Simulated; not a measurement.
# MgBe: the cost of one run

Method: DFT r2SCAN, scalar-relativistic, plane waves, PAW.

2 further runs of the same task are left out: 2 set aside as unsound or not needed. Runs told in other sessions of the task aren't counted.

## 1. Starting point

The structure is cubic, space group Pm-3m (No. 221). Conventional cell: a = 4.200 Å, b = 4.200 Å, c = 4.200 Å, α = 90.00°, β = 90.00°, γ = 90.00°. Sr (site symmetry m-3m) is surrounded by 8 Mg at 3.64 Å. Mg (site symmetry m-3m) is surrounded by 8 Sr at 3.64 Å.

Structure file:

```
Sr Mg
1.0
     4.20012    0.00000    0.00000
     0.00000    4.20012    0.00000
     0.00000    0.00000    4.20012
Sr Mg
1 1
Cartesian
  2.1001 2.1001 2.1001
  0.0000 0.0000 0.0000
```

This cell was relaxed beforehand with the same method: volume 37.05 Å³/atom, gap on the mesh none (metal).

## 2. Swap Sr → Be

MgBe starts from the relaxed positions of SrMg, with all lengths scaled by 0.789, a guess from tabulated radii.

## 3. A first look at the start (MgBe)

File input.yaml:

```yaml
crystal:
  lattice:
    - [3.3135815405, 0.0, 0.0]
    - [0.0, 3.3135815405, 0.0]
    - [0.0, 0.0, 3.3135815405]
  atoms:
    - { symbol: Be, position: [0.5, 0.5, 0.5] }
    - { symbol: Mg, position: [0.0, 0.0, 0.0] }
basis:
  ecutwfc: 500
kpoints:
  mp_grid: { grid: [6, 6, 6] }
hamiltonian:
  xc: r2scan
scf:
  occupations: { method: gaussian, width: 0.1 }
output:
  forces: true
  stress: true
  eigenvalues: true
```

On the command line:

```bash
$ dft run input.yaml --threads 1 --pin off --max-ram 2560MiB --backend cpu --events-out ev --progress --plain --runs-dir out
```

Q: Estimate wall time and peak memory on 1 thread of Arm Neoverse V2, shared host.

About 1.8 s, with a peak of 0.32 GiB.
